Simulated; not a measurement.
# Ca2Si2Ge3: a trial structure relaxed, part 2 of 3

Aim: relax a trial structure of Ca2Si2Ge3 and see where it ends.

DFT PBE, scalar-relativistic, plane waves, PAW. The steps go on from the part before.

### Step 3. Rough relaxation on the coarse mesh

Input file input.yaml:

```yaml
crystal:
  lattice:
    - [4.74446868, 0.0, 0.0]
    - [-2.37223434, 4.10883041, 0.0]
    - [0.0, 0.0, 8.33589178]
  atoms:
    - { symbol: Ca, position: [0.0, 0.0, 0.5] }
    - { symbol: Ca, position: [0.0, 0.0, 0.0] }
    - { symbol: Si, position: [0.0, 0.0, 0.25027734] }
    - { symbol: Si, position: [0.0, 0.0, 0.74972266] }
    - { symbol: Ge, position: [0.5, 0.0, 0.0] }
    - { symbol: Ge, position: [0.0, 0.5, 0.0] }
    - { symbol: Ge, position: [0.5, 0.5, 0.0] }
basis:
  ecutwfc: 420
kpoints:
  mp_grid: { grid: [6, 6, 2] }
hamiltonian:
  xc: pbe
scf:
  occupations: { method: gaussian, width: 0.1 }
  lower_state_search: "off"
output:
  forces: true
  stress: true
  eigenvalues: true
relax:
  adjacent_minimum: "off"
  f_tol: 0.04
  max_steps: 70
  cell: { stress_tol: 0.4 }
```

Command:

```sh
dft run input.yaml --threads 1 --pin off --max-ram 2048MiB --backend cpu --events-out ev --progress --plain --runs-dir out
```

Standard output:

```text
Warning: RAYON_NUM_THREADS=1 ignored (pool sized by the plan → 1); use --threads N
Engine: dft, x86_64-unknown-linux-gnu
Pseudopotentials: kind: paw
Pseudopotential: Ca, paw, valence charge 10, recommended cutoff 420 eV (normal), Ca.paw
Pseudopotential: Si, paw, valence charge 4, recommended cutoff 420 eV (normal), Si.paw
Pseudopotential: Ge, paw, valence charge 14, recommended cutoff 420 eV (normal), Ge.paw
Functional definition: PBE
  parameter kappa = 0.804
  parameter beta = 0.06672455060314922
  exchange = pbe_x(kappa = kappa, mu = beta*pi^2/3)
  correlation = pbe_c(beta = beta)
Crystal: 7 atoms, lattice volume = 162.502 Å³
Basis set: ecut = 420 eV, 3141 PW (Γ), exchange–correlation on 64×64×120 points (8 copies of the dense FFT grid, shifted against one another)
Bands: 42, of which v1, the nominal top of the filled ones, is band 35 counted from 1 (34 counted from 0)
Symmetry: 24 space group operations
Space group: P6/mmm (ITA 191), of the structure as read, at distance tolerance 5.5e-5 Å
k-points: 14 of 72
Non-local potential: Ca, projectors of the file, l = 0: 3, l = 1: 2, l = 2: 2
Non-local potential: Si, projectors of the file, l = 0: 2, l = 1: 2, l = 2: 2
Non-local potential: Ge, projectors of the file, l = 0: 2, l = 1: 2, l = 2: 3, l = 3: 1
PAW form: soft (Blöchl's): semilocal exchange-correlation on the pseudo side does not see the compensation charge
PAW one-centre angular grid: Ca, 110 points (default); XC on 64 Gauss nodes
PAW one-centre angular grid: Si, 110 points (default); XC on 64 Gauss nodes
PAW one-centre angular grid: Ge, 590 points (default); XC on 64 Gauss nodes
Initial density: superposition of atomic densities (neutral atoms: chi_scale 0, normalization atom), corrected by the library's trained network
Initial wavefunctions: pseudopotential atomic-orbital guess
Functional: x = pbe(κ = 0.804, μ = 0.2195149727645171), c = pbe(β = 0.06672455060314922)
SCF iter   1: F=—  HF=-17771.340910 eV  |F-HF|=—  |Δ(HF+E_count)|=         —  Δρ=7.97e-3  dr2=1.74e-1  ethr=1.77e-3  ⟨swp⟩=9.1  Hψ=2749  notcnv=0
preconditioner: auto → LDOS  [metal: Δε(μ)=0.036 eV  Ē_g=18.496 eV  σ=0.100 eV  W_gap=0.19  n_scr=36 (ndim 8)  ℏωp=23.7 eV  f_vac=0.149  D(μ)=3.58/eV (n_scr^D=22)  β→1.0]
SCF iter   2: F=—  HF=-17771.318053 eV  |F-HF|=—  |Δ(HF+E_count)|=   2.29e-2  Δρ=4.39e-3  dr2=6.05e-2  ethr=2.49e-4  ⟨swp⟩=2.6  Hψ=1265  notcnv=0  defer=22
SCF iter   3: F=—  HF=-17771.308484 eV  |F-HF|=—  |Δ(HF+E_count)|=   9.57e-3  Δρ=9.58e-4  dr2=3.13e-3  ethr=8.64e-5  ⟨swp⟩=2.0  Hψ=1101  notcnv=0  defer=22
SCF iter   4: F=—  HF=-17771.308317 eV  |F-HF|=—  |Δ(HF+E_count)|=   1.67e-4  Δρ=3.79e-4  dr2=1.25e-3  ethr=4.48e-6  ⟨swp⟩=2.0  Hψ=739  notcnv=0  defer=22
SCF iter   5: F=—  HF=-17771.308228 eV  |F-HF|=—  |Δ(HF+E_count)|=   8.95e-5  Δρ=1.20e-4  dr2=5.29e-5  ethr=1.78e-6  ⟨swp⟩=2.0  Hψ=672  notcnv=0  defer=22
SCF iter   6: F=—  HF=-17771.308137 eV  |F-HF|=—  |Δ(HF+E_count)|=   9.04e-5  Δρ=3.41e-5  dr2=6.94e-6  ethr=7.56e-8  ⟨swp⟩=2.0  Hψ=1067  notcnv=0  defer=21
SCF iter   7: F=—  HF=-17771.308137 eV  |F-HF|=—  |Δ(HF+E_count)|=   2.68e-7  Δρ=1.24e-5  dr2=2.91e-7  ethr=9.92e-9  ⟨swp⟩=2.0  Hψ=1029  notcnv=0  defer=21
SCF iter   8: F=-17771.308137 eV  HF=-17771.308137 eV  |F-HF|=6.55e-8  |Δ(HF+E_count)|=   2.53e-8  Δρ=6.23e-6  dr2=6.46e-8  ethr=1.43e-10  ⟨swp⟩=11.2  Hψ=2736  notcnv=0
SCF 1 converged in 8 iterations: F = -17771.308137 eV  dr2 = 6.46e-8
relax step   1: F+E_penalty+E_count = -17771.30813738 eV  Δ(F+E_penalty+E_count) = +0.000e0 eV  max|allowed force component| = 1.830e0 eV/Å  Δτ_max = 0.0000 Å  P = +40.689 GPa  Ω = 162.502 Å³  (8 SCF iters, dr2 threshold 1.00e-7 eV, accepted)
Crystal: 7 atoms, lattice volume = 181.352 Å³
Basis set: ecut = 420 eV, 3575 PW (Γ), exchange–correlation on 64×64×120 points (8 copies of the dense FFT grid, shifted against one another)
Initial density: handed on by an earlier stage of this run
Initial wavefunctions: those handed on with the density
iter 1 solved again at ethr=9.83e-4 eV; its pass at ethr=3.10e-3 eV (dr2=6.88e-1 eV) is discarded
SCF iter   1: F=—  HF=-17775.697150 eV  |F-HF|=—  |Δ(HF+E_count)|=         —  Δρ=1.12e-2  dr2=6.93e-1  ethr=9.83e-4  ⟨swp⟩=1.0  Hψ=2809  notcnv=0
preconditioner: auto → LDOS  [metal: Δε(μ)=0.043 eV  Ē_g=18.304 eV  σ=0.100 eV  W_gap=0.23  n_scr=36 (ndim 8)  ℏωp=22.4 eV  f_vac=0.224  D(μ)=2.56/eV (n_scr^D=10)  β→1.0]
SCF iter   2: F=—  HF=-17775.585037 eV  |F-HF|=—  |Δ(HF+E_count)|=   1.12e-1  Δρ=8.24e-3  dr2=3.26e-1  ethr=9.83e-4  ⟨swp⟩=3.4  Hψ=980  notcnv=0
SCF iter   3: F=—  HF=-17775.507192 eV  |F-HF|=—  |Δ(HF+E_count)|=   7.78e-2  Δρ=1.59e-3  dr2=1.72e-2  ethr=4.65e-4  ⟨swp⟩=2.7  Hψ=969  notcnv=0  defer=15
SCF iter   4: F=—  HF=-17775.506268 eV  |F-HF|=—  |Δ(HF+E_count)|=   9.24e-4  Δρ=8.03e-4  dr2=2.58e-3  ethr=2.45e-5  ⟨swp⟩=2.0  Hψ=1032  notcnv=0  defer=15
SCF iter   5: F=—  HF=-17775.505770 eV  |F-HF|=—  |Δ(HF+E_count)|=   4.98e-4  Δρ=3.51e-4  dr2=4.23e-4  ethr=3.68e-6  ⟨swp⟩=2.0  Hψ=1031  notcnv=0  defer=15
SCF iter   6: F=—  HF=-17775.505707 eV  |F-HF|=—  |Δ(HF+E_count)|=   6.29e-5  Δρ=1.00e-4  dr2=1.55e-4  ethr=6.04e-7  ⟨swp⟩=2.0  Hψ=1046  notcnv=0  defer=17
SCF iter   7: F=—  HF=-17775.505707 eV  |F-HF|=—  |Δ(HF+E_count)|=   8.58e-8  Δρ=4.41e-5  dr2=7.27e-6  ethr=2.21e-7  ⟨swp⟩=2.8  Hψ=968  notcnv=0  defer=18
SCF iter   8: F=—  HF=-17775.505708 eV  |F-HF|=—  |Δ(HF+E_count)|=   1.16e-6  Δρ=1.44e-5  dr2=7.23e-7  ethr=1.04e-8  ⟨swp⟩=2.9  Hψ=1114  notcnv=0  defer=18
SCF iter   9: F=-17775.505708 eV  HF=-17775.505708 eV  |F-HF|=5.37e-9  |Δ(HF+E_count)|=   9.59e-8  Δρ=3.47e-6  dr2=3.88e-8  ethr=1.00e-9  ⟨swp⟩=9.8  Hψ=2324  notcnv=0
SCF 2 converged in 9 iterations: F = -17775.505708 eV  dr2 = 3.88e-8
relax step   2: F+E_penalty+E_count = -17775.50570816 eV  Δ(F+E_penalty+E_count) = -4.198e0 eV  max|allowed force component| = 5.961e-1 eV/Å  Δτ_max = 0.0298 Å  P = +27.227 GPa  Ω = 181.352 Å³  energy of the carried Pulay correction = -2.660e-3 eV  (9 SCF iters, dr2 threshold 7.00e-7 eV, accepted)
Crystal: 7 atoms, lattice volume = 201.063 Å³
Basis set: ecut = 420 eV, 3949 PW (Γ), exchange–correlation on 64×64×120 points (8 copies of the dense FFT grid, shifted against one another)
iter 1 solved again at ethr=6.90e-4 eV; its pass at ethr=3.10e-3 eV (dr2=4.83e-1 eV) is discarded
SCF iter   1: F=—  HF=-17778.536357 eV  |F-HF|=—  |Δ(HF+E_count)|=         —  Δρ=8.51e-3  dr2=4.87e-1  ethr=6.90e-4  ⟨swp⟩=1.0  Hψ=2800  notcnv=0
preconditioner: auto → LDOS  [metal: Δε(μ)=0.074 eV  Ē_g=5.681 eV  σ=0.100 eV  W_gap=0.40  n_scr=36 (ndim 8)  ℏωp=12.8 eV  f_vac=0.235  D(μ)=2.59/eV (n_scr^D=10)  β→1.0]
SCF iter   2: F=—  HF=-17778.505016 eV  |F-HF|=—  |Δ(HF+E_count)|=   3.13e-2  Δρ=9.63e-3  dr2=5.14e-1  ethr=6.90e-4  ⟨swp⟩=3.4  Hψ=984  notcnv=0
SCF iter   3: F=—  HF=-17778.406626 eV  |F-HF|=—  |Δ(HF+E_count)|=   9.84e-2  Δρ=1.68e-3  dr2=1.69e-2  ethr=6.90e-4  ⟨swp⟩=2.6  Hψ=935  notcnv=0  defer=20
SCF iter   4: F=—  HF=-17778.403761 eV  |F-HF|=—  |Δ(HF+E_count)|=   2.86e-3  Δρ=7.64e-4  dr2=2.36e-3  ethr=2.41e-5  ⟨swp⟩=2.9  Hψ=1148  notcnv=0  defer=20
SCF iter   5: F=—  HF=-17778.403351 eV  |F-HF|=—  |Δ(HF+E_count)|=   4.10e-4  Δρ=3.05e-4  dr2=2.53e-4  ethr=3.38e-6  ⟨swp⟩=2.0  Hψ=1029  notcnv=0  defer=20
SCF iter   6: F=—  HF=-17778.403430 eV  |F-HF|=—  |Δ(HF+E_count)|=   7.95e-5  Δρ=1.15e-4  dr2=6.28e-5  ethr=3.62e-7  ⟨swp⟩=2.0  Hψ=1043  notcnv=0  defer=19
SCF iter   7: F=—  HF=-17778.403432 eV  |F-HF|=—  |Δ(HF+E_count)|=   1.80e-6  Δρ=4.58e-5  dr2=7.97e-6  ethr=8.98e-8  ⟨swp⟩=2.0  Hψ=1031  notcnv=0  defer=19
SCF iter   8: F=—  HF=-17778.403436 eV  |F-HF|=—  |Δ(HF+E_count)|=   4.31e-6  Δρ=1.81e-5  dr2=2.49e-6  ethr=1.14e-8  ⟨swp⟩=2.1  Hψ=771  notcnv=0  defer=19
SCF iter   9: F=-17778.403436 eV  HF=-17778.403437 eV  |F-HF|=7.37e-8  |Δ(HF+E_count)|=   1.76e-7  Δρ=5.12e-6  dr2=1.42e-7  ethr=1.00e-9  ⟨swp⟩=8.5  Hψ=2452  notcnv=0
the search or the solves at the SCF's close seem to have found levels that the self-consistency loop had missed (the run counts 1). By its estimate they hold under 1e-12 electrons; where the run keeps them, the occupations were computed again with them
SCF 3 converged in 9 iterations: F = -17778.403436 eV  dr2 = 1.42e-7
relax step   3: F+E_penalty+E_count = -17778.40343650 eV  Δ(F+E_penalty+E_count) = -2.898e0 eV  max|allowed force component| = 3.245e-1 eV/Å  Δτ_max = 0.0098 Å  P = +17.950 GPa  Ω = 201.063 Å³  energy of the carried Pulay correction = -5.149e-3 eV  (9 SCF iters, dr2 threshold 7.00e-7 eV, accepted)
[... from here on, the SCF cycles and remarks between the steps are left out ...]
relax step   4: F+E_penalty+E_count = -17780.39371822 eV  Δ(F+E_penalty+E_count) = -1.990e0 eV  max|allowed force component| = 4.036e-1 eV/Å  Δτ_max = 0.0093 Å  P = +11.487 GPa  Ω = 221.474 Å³  energy of the carried Pulay correction = -7.461e-3 eV  (8 SCF iters, dr2 threshold 7.00e-7 eV, accepted)
relax step   5: F+E_penalty+E_count = -17781.63500329 eV  Δ(F+E_penalty+E_count) = -1.241e0 eV  max|allowed force component| = 1.215e-1 eV/Å  Δτ_max = 0.0212 Å  P = +6.357 GPa  Ω = 241.797 Å³  energy of the carried Pulay correction = -9.537e-3 eV  (8 SCF iters, dr2 threshold 7.00e-7 eV, accepted)
relax step   6: F+E_penalty+E_count = -17782.22342291 eV  Δ(F+E_penalty+E_count) = -5.884e-1 eV  max|allowed force component| = 9.309e-2 eV/Å  Δτ_max = 0.0155 Å  P = +1.747 GPa  Ω = 263.509 Å³  energy of the carried Pulay correction = -1.154e-2 eV  (8 SCF iters, dr2 threshold 7.00e-7 eV, accepted)
relax step   7: F+E_penalty+E_count = -17782.27453156 eV  Δ(F+E_penalty+E_count) = -5.111e-2 eV  max|allowed force component| = 8.913e-2 eV/Å  Δτ_max = 0.0002 Å  P = -0.035 GPa  Ω = 272.682 Å³  energy of the carried Pulay correction = -1.233e-2 eV  (7 SCF iters, dr2 threshold 7.00e-7 eV, accepted)
relax step   8: F+E_penalty+E_count = -17782.27515869 eV  Δ(F+E_penalty+E_count) = -6.271e-4 eV  max|allowed force component| = 3.617e-2 eV/Å  Δτ_max = 0.0038 Å  P = -0.000 GPa  Ω = 272.511 Å³  energy of the carried Pulay correction = -1.232e-2 eV  (5 SCF iters, dr2 threshold 4.97e-7 eV, accepted)
relax step   9: F+E_penalty+E_count = -17782.90454525 eV  Δ(F+E_penalty+E_count) = -6.294e-1 eV  max|allowed force component| = 3.702e-2 eV/Å  Δτ_max = 0.0000 Å  P = +3.212 GPa  Ω = 272.511 Å³  stress off target by 5.05e0 GPa  SCF on the basis re-selected at this cell (its energy is not comparable with the rows above)  (10 SCF iters)
relax step  10: F+E_penalty+E_count = -17783.22647713 eV  Δ(F+E_penalty+E_count) = -3.219e-1 eV  max|allowed force component| = 9.369e-2 eV/Å  Δτ_max = 0.0097 Å  P = +1.349 GPa  Ω = 292.385 Å³  energy of the carried Pulay correction = -2.002e-3 eV  (7 SCF iters, dr2 threshold 7.00e-7 eV, accepted)
relax step  11: F+E_penalty+E_count = -17783.29913166 eV  Δ(F+E_penalty+E_count) = -7.265e-2 eV  max|allowed force component| = 5.499e-2 eV/Å  Δτ_max = 0.0153 Å  P = -0.145 GPa  Ω = 313.240 Å³  energy of the carried Pulay correction = -5.076e-3 eV  (7 SCF iters, dr2 threshold 7.00e-7 eV, accepted)
relax step  12: F+E_penalty+E_count = -17783.30532927 eV  Δ(F+E_penalty+E_count) = -6.198e-3 eV  max|allowed force component| = 1.176e-2 eV/Å  Δτ_max = 0.0055 Å  P = +0.021 GPa  Ω = 310.734 Å³  energy of the carried Pulay correction = -4.719e-3 eV  (6 SCF iters, dr2 threshold 7.00e-7 eV, accepted)
Basis set: ecut = 420 eV, 6049 PW (Γ), exchange–correlation on 80×80×160 points (8 copies of the dense FFT grid, shifted against one another)
iter 1 solved again at ethr=1.39e-5 eV; its pass at ethr=3.10e-3 eV (dr2=9.71e-3 eV) is discarded
SCF iter   1: F=—  HF=-17783.138958 eV  |F-HF|=—  |Δ(HF+E_count)|=         —  Δρ=1.45e-3  dr2=6.25e-3  ethr=1.39e-5  ⟨swp⟩=2.4  Hψ=3587  notcnv=0
preconditioner: auto → LDOS  [metal: Δε(μ)=0.055 eV  Ē_g=4.796 eV  σ=0.100 eV  W_gap=0.30  n_scr=48 (ndim 8)  ℏωp=10.3 eV  f_vac=0.283  D(μ)=6.67/eV (n_scr^D=36)  β→1.0]
SCF iter   2: F=—  HF=-17783.310467 eV  |F-HF|=—  |Δ(HF+E_count)|=   1.72e-1  Δρ=4.41e-4  dr2=5.40e-3  ethr=8.93e-6  ⟨swp⟩=2.4  Hψ=815  notcnv=0
SCF iter   3: F=—  HF=-17783.307166 eV  |F-HF|=—  |Δ(HF+E_count)|=   3.30e-3  Δρ=2.20e-4  dr2=1.05e-3  ethr=7.71e-6  ⟨swp⟩=1.6  Hψ=598  notcnv=0
SCF iter   4: F=—  HF=-17783.309614 eV  |F-HF|=—  |Δ(HF+E_count)|=   2.45e-3  Δρ=9.83e-5  dr2=2.99e-4  ethr=1.50e-6  ⟨swp⟩=1.6  Hψ=604  notcnv=0
SCF iter   5: F=—  HF=-17783.309861 eV  |F-HF|=—  |Δ(HF+E_count)|=   2.47e-4  Δρ=4.50e-5  dr2=4.70e-5  ethr=4.27e-7  ⟨swp⟩=1.8  Hψ=631  notcnv=0
SCF iter   6: F=—  HF=-17783.309888 eV  |F-HF|=—  |Δ(HF+E_count)|=   2.67e-5  Δρ=1.56e-5  dr2=7.22e-6  ethr=6.71e-8  ⟨swp⟩=2.7  Hψ=951  notcnv=0
SCF iter   7: F=—  HF=-17783.309882 eV  |F-HF|=—  |Δ(HF+E_count)|=   5.76e-6  Δρ=3.12e-6  dr2=1.20e-7  ethr=1.03e-8  ⟨swp⟩=2.0  Hψ=713  notcnv=0
SCF iter   8: F=—  HF=-17783.309916 eV  |F-HF|=—  |Δ(HF+E_count)|=   3.33e-5  Δρ=7.04e-7  dr2=4.10e-9  ethr=6.40e-12  ⟨swp⟩=5.9  Hψ=2499  notcnv=0
SCF iter   9: F=—  HF=-17783.309916 eV  |F-HF|=—  |Δ(HF+E_count)|=   9.17e-9  Δρ=4.83e-7  dr2=6.61e-9  ethr=5.86e-12  ⟨swp⟩=2.0  Hψ=733  notcnv=0
SCF iter  10: F=-17783.309916 eV  HF=-17783.309916 eV  |F-HF|=1.46e-11  |Δ(HF+E_count)|=   2.40e-9  Δρ=5.93e-8  dr2=2.93e-11  ethr=5.86e-12  ⟨swp⟩=2.6  Hψ=1887  notcnv=0
SCF 13 converged in 10 iterations: F = -17783.309916 eV  dr2 = 2.93e-11
relax step  13: F+E_penalty+E_count = -17783.30991560 eV  Δ(F+E_penalty+E_count) = -4.586e-3 eV  max|allowed force component| = 1.152e-2 eV/Å  Δτ_max = 0.0000 Å  P = +0.033 GPa  Ω = 310.734 Å³  stress off target by 8.78e-2 GPa  SCF on the basis re-selected at this cell (its energy is not comparable with the rows above)  (10 SCF iters)
basis re-selected at this cell: Δ(F+E_penalty+E_count) = -4.586e-3 eV, ΔP = +0.013 GPa vs the last step (what re-selecting the basis moved, of the pressure what is left beyond the Pulay correction that the steps carried, after the strain that the cell walked since its last selection, with what the two solves' SCF thresholds leave and, on support functions, any second-order correction that the steps lacked; it is no measure of the basis error at this ecutwfc). The dense FFT grid was sized anew with the basis: this SCF ran on 40×40×80 points, the steps before it on 40×40×72, so part of this shift can come from that change (see relax.cell in the input reference). This SCF's stress stands 8.78e-2 GPa from its target on what of the cell is left free (relax.cell.stress_tol is 4.00e-1 GPa) and its largest allowed force component is 1.15e-2 eV/Å (relax.f_tol is 4.00e-2 eV/Å): within both
SCF converged after 10 iterations
Free energy (F): -17783.309916 eV
Harris-Foulkes:  -17783.309916 eV  (|F-HF|=1.46e-11)
Internal energy: -17783.276129 eV  (E = F + TS)
E sigma→0 (E₀):  -17783.293023 eV
Entropy (-TS):   -0.033786 eV (-4.827 meV/atom)
Fermi energy:    2.274774 eV
--- Per-component energies (eV) ---
  E_band       = -1087.852112
  E_kinetic    = 956.864930
  E_local      = -17250.508966  (includes V_loc(G=0)·N_el)
  E_nonlocal   = 1426.276093
  E_hartree    = 7725.127014
  E_xc         = -602.828100
  E_vxc        = -617.222584  (∫ρ·V_xc dr)
  E_paw        = -8790.586310  (= ΣΔE_a)
  E_vpaw       = -1053.516482  (= ΣTr[D̂ρ^β])
  E_aug_tail   = 0.000932  (compensation charges beyond the density's cutoff)
  E_ewald      = -1247.621721
  E_smearing   = -0.033786  (= −TS)
  E_closure    = -0.000000  (closes the sum)
  Σ components = -17783.309916   (vs F -17783.309916, Δ=0.00e0)
--- Forces (eV/Å), atoms counted from 1 ---
  atom   1  Ca     0.00000000    -0.00000000     0.00000000
  atom   2  Ca    -0.00000000    -0.00000000     0.00000000
  atom   3  Si     0.00000000     0.00000000     0.01152240
  atom   4  Si     0.00000000     0.00000000    -0.01152240
  atom   5  Ge    -0.00000000    -0.00000000     0.00000000
  atom   6  Ge     0.00000000     0.00000000     0.00000000
  atom   7  Ge     0.00000000    -0.00000000     0.00000000
  max |Σ_I F_I| component: 5.18e-30 eV/Å
--- Stress (GPa, compression-positive) ---
        0.087758      -0.000000       0.000000
       -0.000000       0.087758       0.000000
        0.000000       0.000000      -0.075884
  P = ⅓ Tr σ = 0.0332 GPa (0.332 kbar)
--- Band table (eV; the first three rows and the last of 14) ---
  k-point 0: bands = ["-40.3052", "-36.7803", "-22.2638", "-22.2185", "-22.2141", "-22.2141", "-22.1770", "-22.1770", "-22.1612", "-22.1428", "-22.1428", "-22.1346", "-22.1270", "-22.1270", "-22.0785", "-22.0785", "-22.0112", "-21.3868", "-21.3868", "-21.0912", "-18.0309", "-18.0309", "-17.9281", "-8.0742", "-4.1319", "-3.9664", "-3.6358", "-3.6358", "-1.6061", "0.4772", "0.4772", "0.4984", "0.7712", "2.3981", "2.3981", "2.6162", "3.0179", "3.2657", "3.2657", "4.3060", "4.3060", "4.3060"]
  k-point 1: bands = ["-40.3052", "-36.7803", "-22.2638", "-22.2186", "-22.2141", "-22.2141", "-22.1770", "-22.1770", "-22.1612", "-22.1428", "-22.1428", "-22.1346", "-22.1270", "-22.1270", "-22.0785", "-22.0785", "-22.0112", "-21.3868", "-21.3868", "-21.0912", "-18.0309", "-18.0309", "-17.9281", "-8.0739", "-4.1281", "-3.9716", "-3.6358", "-3.6358", "-1.6061", "0.1959", "0.4742", "0.4742", "1.7289", "1.7386", "2.5616", "2.5616", "2.9393", "2.9393", "3.1422", "4.2083", "4.2083", "4.4126"]
  k-point 2: bands = ["-40.3052", "-36.7801", "-22.2572", "-22.2151", "-22.2124", "-22.2065", "-22.1773", "-22.1747", "-22.1608", "-22.1462", "-22.1438", "-22.1360", "-22.1309", "-22.1258", "-22.0870", "-22.0799", "-22.0202", "-21.3870", "-21.3869", "-21.0912", "-18.0296", "-18.0293", "-17.9275", "-7.9039", "-4.4022", "-4.1165", "-3.9328", "-3.6598", "-0.7955", "0.3096", "0.4937", "0.7398", "1.0429", "2.1048", "2.2624", "2.4709", "3.1900", "3.2093", "3.2209", "3.8408", "4.1854", "4.2336"]
  k-point 13: bands = ["-40.3052", "-36.7796", "-22.2165", "-22.2165", "-22.1906", "-22.1906", "-22.1724", "-22.1617", "-22.1597", "-22.1591", "-22.1460", "-22.1460", "-22.1416", "-22.1416", "-22.0854", "-22.0822", "-22.0822", "-21.3874", "-21.3874", "-21.0911", "-18.0242", "-18.0242", "-17.9255", "-6.4759", "-6.4759", "-4.6415", "-3.9727", "-3.5920", "0.8291", "0.8291", "1.1056", "1.1056", "1.3799", "1.4130", "2.3189", "2.3189", "2.6116", "3.1138", "3.1138", "4.0909", "4.3304", "4.3304"]
--- Relaxed structure (11 steps of the walk, 11 accepted, 2 SCFs on fresh bases) ---
  F+E_penalty+E_count = -17783.30991560 eV   max|allowed force component| = 1.152e-2 eV/Å   (the final SCF, on the basis selected at the relaxed cell)
  cell:  # Å, volume = 310.7337 Å³
    - [5.645446517738649, -5.145159118837593e-35, 0.0]
    - [-2.8227232588693245, 4.889100100068068, 0.0]
    - [0.0, 0.0, 11.257997329275103]
  atoms:
    - { symbol: Ca, position: [5.212733184307173e-36, 2.1129784987203857e-36, 0.49999999999999994] }
    - { symbol: Ca, position: [2.421287731310128e-35, 1.9400427000235136e-35, -1.0498049426697844e-19] }
    - { symbol: Si, position: [-1.601763136822042e-35, -6.599410527493307e-36, 0.24045635510650018] }
    - { symbol: Si, position: [-6.218280041702221e-36, 6.33947618840033e-36, 0.7595436448934997] }
    - { symbol: Ge, position: [0.5, -2.3936451589593673e-35, -1.0498049426697844e-19] }
    - { symbol: Ge, position: [0.0, 0.5, -1.0498049426697844e-19] }
    - { symbol: Ge, position: [0.5, 0.5, -1.0498049426697844e-19] }
```

Run time: 93 s. Hardware: 1 thread of Intel Xeon Platinum 8488C (Sapphire Rapids), shared host; peak memory 0.63 GiB.

Step by step:

| step | energy from step 1 (eV/cell) | largest force component (eV/Å) | pressure (GPa) | volume (Å³) |
| --- | --- | --- | --- | --- |
| 1 | 0.0000 | 1.8301 | 40.69 | 162.50 |
| 2 | -4.1976 | 0.5961 | 27.23 | 181.35 |
| 3 | -7.0953 | 0.3245 | 17.95 | 201.06 |
| 4 | -9.0856 | 0.4036 | 11.49 | 221.47 |
| 5 | -10.3269 | 0.1215 | 6.36 | 241.80 |
| 6 | -10.9153 | 0.0931 | 1.75 | 263.51 |
| 7 | -10.9664 | 0.0891 | -0.04 | 272.68 |
| 8 | -10.9670 | 0.0362 | 0.00 | 272.51 |
| 9 | -11.5964 | 0.0370 | 3.21 | 272.51 |
| 10 | -11.9183 | 0.0937 | 1.35 | 292.39 |
| 11 | -11.9910 | 0.0550 | -0.14 | 313.24 |
| 12 | -11.9972 | 0.0118 | 0.02 | 310.73 |
| 13 | -12.0018 | 0.0115 | 0.03 | 310.73 |

Step 1 is the start. Steps 9, 13 each repeat the geometry before them on a plane-wave basis chosen anew, so the energy can jump there without any move.

|  | before | after | change |
| --- | --- | --- | --- |
| a (Å) | 4.744 | 5.645 | +19.0 % |
| b (Å) | 4.744 | 5.645 | +19.0 % |
| c (Å) | 8.336 | 11.258 | +35.1 % |
| volume (Å³/atom) | 23.21 | 44.39 | +91.2 % |
| shortest distance (Å) | 2.082 | 2.707 | +30.0 % |
| space group (0.01 Å) | P6/mmm | P6/mmm | same |

The run keeps the 24 symmetry operations of the start, so it could not have lowered the symmetry.

(Continued in part 3 of 3.)
